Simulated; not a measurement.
# C₂H₃BBrF: reading failed and doubtful runs

Aim: try 3 inputs for C₂H₃BBrF as typed, read how each ends, and find what has to change.

The runs use an electronic-structure code, Gaussian basis; the settings change from run to run.

## 1. The geometry

An earlier PBE0-D4 in a triple-zeta def2 set relaxation fixed the geometry.

SMILES `B/C(Br)=C\F`, 8 atoms, charge 0, spin multiplicity 1.

Atoms are counted from 1 here; the program's logs count them from 0.

Bond lengths: B1–C2 1.528 Å, B1–H6 1.193 Å, B1–H7 1.191 Å, C2–Br3 1.901 Å, C2–C4 1.339 Å, C4–F5 1.320 Å, C4–H8 1.086 Å. Angles: C2–B1–H6 118.5°, C2–B1–H7 120.6°, H6–B1–H7 121.0°, B1–C2–Br3 120.7°, B1–C2–C4 124.6°, Br3–C2–C4 114.8°, C2–C4–F5 122.1°, C2–C4–H8 125.6°, F5–C4–H8 112.3°.

As a file:

```xyz
8
charge 0, multiplicity 1
B     0.34313    1.28527    0.04778
C     0.34077   -0.23745    0.17035
Br    1.81372   -1.14910    0.95387
C    -0.65409   -1.03140   -0.24437
F    -1.74553   -0.54978   -0.80920
H    -0.60125    1.81673   -0.45030
H     1.26866    1.92298    0.44177
H    -0.67330   -2.11425   -0.16570
```

## 2. Try 1

in.yaml reads:

```yaml
crystal:
  periodic: [false, false, false]
  atoms:
    - {symbol: B, position_ang: [0.343126, 1.285265, 0.047777]}
    - {symbol: C, position_ang: [0.340769, -0.237446, 0.170346]}
    - {symbol: Br, position_ang: [1.813718, -1.149097, 0.953870]}
    - {symbol: C, position_ang: [-0.654088, -1.031405, -0.244372]}
    - {symbol: F, position_ang: [-1.745530, -0.549780, -0.809198]}
    - {symbol: H, position_ang: [-0.601255, 1.816735, -0.450300]}
    - {symbol: H, position_ang: [1.268657, 1.922981, 0.441773]}
    - {symbol: H, position_ang: [-0.673297, -2.114253, -0.165695]}
basis:
  gaussian: {orbitals: cc-pVTZ, nuclear_model: gaussian}
magnetization: {spin_polarized: true, initial_magnetization: 1}
hamiltonian: {xc: {name: B97}}
```

Launch:

```console
dft run in.yaml --threads 4 --pin off --events-out ev --progress --plain --max-ram 10444MiB
```

The program printed:

```text
Error: a molecule whose nuclei and cores have a total charge of 64 cannot have a net charge of 0 together with 1 unpaired electrons
```

Run time: 0.05 s. Hardware: 4 threads of Arm Neoverse V2, shared host.

**Diagnosis.** The program refused the input. The number of unpaired electrons doesn't fit the electron count. Cure: make charge and initial_magnetization agree: an even electron count takes an even number of unpaired electrons.

## 3. Try 2

in.yaml reads:

```yaml
crystal:
  periodic: [true, true, true]
  atoms:
    - {symbol: B, position_ang: [0.343126, 1.285265, 0.047777]}
    - {symbol: C, position_ang: [0.340769, -0.237446, 0.170346]}
    - {symbol: Br, position_ang: [1.813718, -1.149097, 0.953870]}
    - {symbol: C, position_ang: [-0.654088, -1.031405, -0.244372]}
    - {symbol: F, position_ang: [-1.745530, -0.549780, -0.809198]}
    - {symbol: H, position_ang: [-0.601255, 1.816735, -0.450300]}
    - {symbol: H, position_ang: [1.268657, 1.922981, 0.441773]}
    - {symbol: H, position_ang: [-0.673297, -2.114253, -0.165695]}
basis:
  gaussian: {orbitals: def2-SVPD, final_grid: {core_spheres: 8, valence_spheres: 7, degree: 23}}
hamiltonian: {xc: {name: r2SCAN50}, dispersion: d4}
accuracy: high
output: {forces: true}
```

The command is unchanged.

The program printed:

```text
Error: YAML parse error: error: line 2 column 3: crystal: missing field `lattice` (a structure is typed as `lattice` and `atoms`, a molecule's as `atoms` in Å alone, or read from a run's directory, `checkpoint`)
 --> <input>:2:3
  |
1 | crystal:
2 |   periodic: [true, true, true]
  |   ^ crystal: missing field `lattice` (a structure is typed as `lattice` and `atoms`, a molecule's as `atoms` in Å alone, or read from a run's directory, `checkpoint`)
3 |   atoms:
4 |     - {symbol: B, position_ang: [0.343126, 1.285265, 0.047777]}
  |
```

Wall time 0.05 s (4 threads of Arm Neoverse V2, shared host).

What is wrong: Refused before any calculation. The molecule is marked periodic without a cell. Fix: set periodic to false, or give a lattice.

## 4. Try 3

in.yaml reads:

```yaml
crystal:
  periodic: [false, false, false]
  atoms:
    - {symbol: B, position_ang: [0.413311, 1.348874, 0.278505]}
    - {symbol: C, position_ang: [0.269179, -0.294779, 0.079672]}
    - {symbol: Br, position_ang: [1.777472, -1.229501, 1.069805]}
    - {symbol: C, position_ang: [-0.766454, -0.995803, -0.405352]}
    - {symbol: F, position_ang: [-1.776038, -0.714477, -0.870714]}
    - {symbol: H, position_ang: [-0.621990, 1.763748, -0.440941]}
    - {symbol: H, position_ang: [1.513847, 1.911777, 0.495445]}
    - {symbol: H, position_ang: [-0.521686, -2.154648, -0.358064]}
basis:
  gaussian: {orbitals: "6-311G**"}
hamiltonian: {xc: {name: PBE-QIDH}}
scf: {lower_state_search: light}
output: {forces: true}
```

The command is unchanged.

The program printed:

```text
Error: <dir> can't be read: No such file or directory (os error 2)
```

It took 0.05 s on 4 threads of Arm Neoverse V2, shared host.

What is wrong: The run ended at the input check. Its message: «<dir> can't be read: No such file or directory (os error 2)» The program finds no basis under the name given. The cure: name a listed orbital basis. Its coordinates are also moved off the relaxed structure.

## 5. Summary

| try | level | ended | cause | time |
| --- | --- | --- | --- | --- |
| 1 | B97/cc-pVTZ | refused | the number of unpaired electrons doesn't fit the electron count | 0.05 s |
| 2 | r2SCAN50/def2-SVPD | refused | the molecule is marked periodic without a cell | 0.05 s |
| 3 | PBE-QIDH/6-311G** | refused | the program finds no basis under the name given | 0.05 s |

In words: 3 refused. A refusal costs next to no computing time.
